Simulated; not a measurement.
# HfCo: the cost of one run

Method: DFT PBEsol, scalar-relativistic, plane waves, PAW.

## 1. The starting structure

It takes space group Pm-3m (No. 221, cubic). Conventional cell: a = 2.810 Å, b = 2.810 Å, c = 2.810 Å, α = 90.00°, β = 90.00°, γ = 90.00°. Around Mn (site symmetry m-3m) lie 8 Co at 2.43 Å. Co (site symmetry m-3m) has 8 Mn at 2.43 Å as nearest neighbours.

Structure file:

```cif
data_structure
_symmetry_space_group_name_H-M 'P 1'
_symmetry_Int_Tables_number 1
_cell_length_a 2.8098
_cell_length_b 2.8098
_cell_length_c 2.8098
_cell_angle_alpha 90.000
_cell_angle_beta 90.000
_cell_angle_gamma 90.000
_cell_volume 22.18
loop_
_atom_site_label
_atom_site_type_symbol
_atom_site_fract_x
_atom_site_fract_y
_atom_site_fract_z
_atom_site_occupancy
Mn1 Mn 0.00000 0.00000 0.00000 1
Co1 Co 0.50000 0.50000 0.50000 1
```

It goes back to an entry of the Materials Project, which need not be the stable form.

This cell was relaxed beforehand with the same method: volume 11.09 Å³/atom, gap on the mesh none (metal), site moments up to 2.7 μB.

## 2. Swap Mn → Hf

HfCo starts from the relaxed positions of MnCo, with all lengths scaled by 1.090, a guess from tabulated radii. Atoms that may carry a moment start with parallel spins.

## 3. A first look at the start (HfCo)

Contents of input.yaml:

```yaml
crystal:
  lattice:
    - [3.0639351418, 0.0, 0.0]
    - [0.0, 3.0639351418, 0.0]
    - [0.0, 0.0, 3.0639351418]
  atoms:
    - { symbol: Hf, position: [0.0, 0.0, 0.0] }
    - { symbol: Co, position: [0.5, 0.5, 0.5], spin: 3.0 }
basis:
  ecutwfc: 420
kpoints:
  mp_grid: { grid: [6, 6, 6] }
hamiltonian:
  xc: pbesol
scf:
  occupations: { method: gaussian, width: 0.1 }
  lower_state_search: "off"
output:
  forces: true
  stress: true
  eigenvalues: true
  populations: true
magnetization:
  spin_polarized: true
```

Started as:

```sh
$ dft run input.yaml --threads 1 --pin off --max-ram 1331MiB --backend cpu --events-out ev --progress --plain --runs-dir out
```

Q: Estimate wall time and peak memory on 1 thread of an Arm CPU, shared host.

About 5.4 s, with a peak of 0.31 GiB.
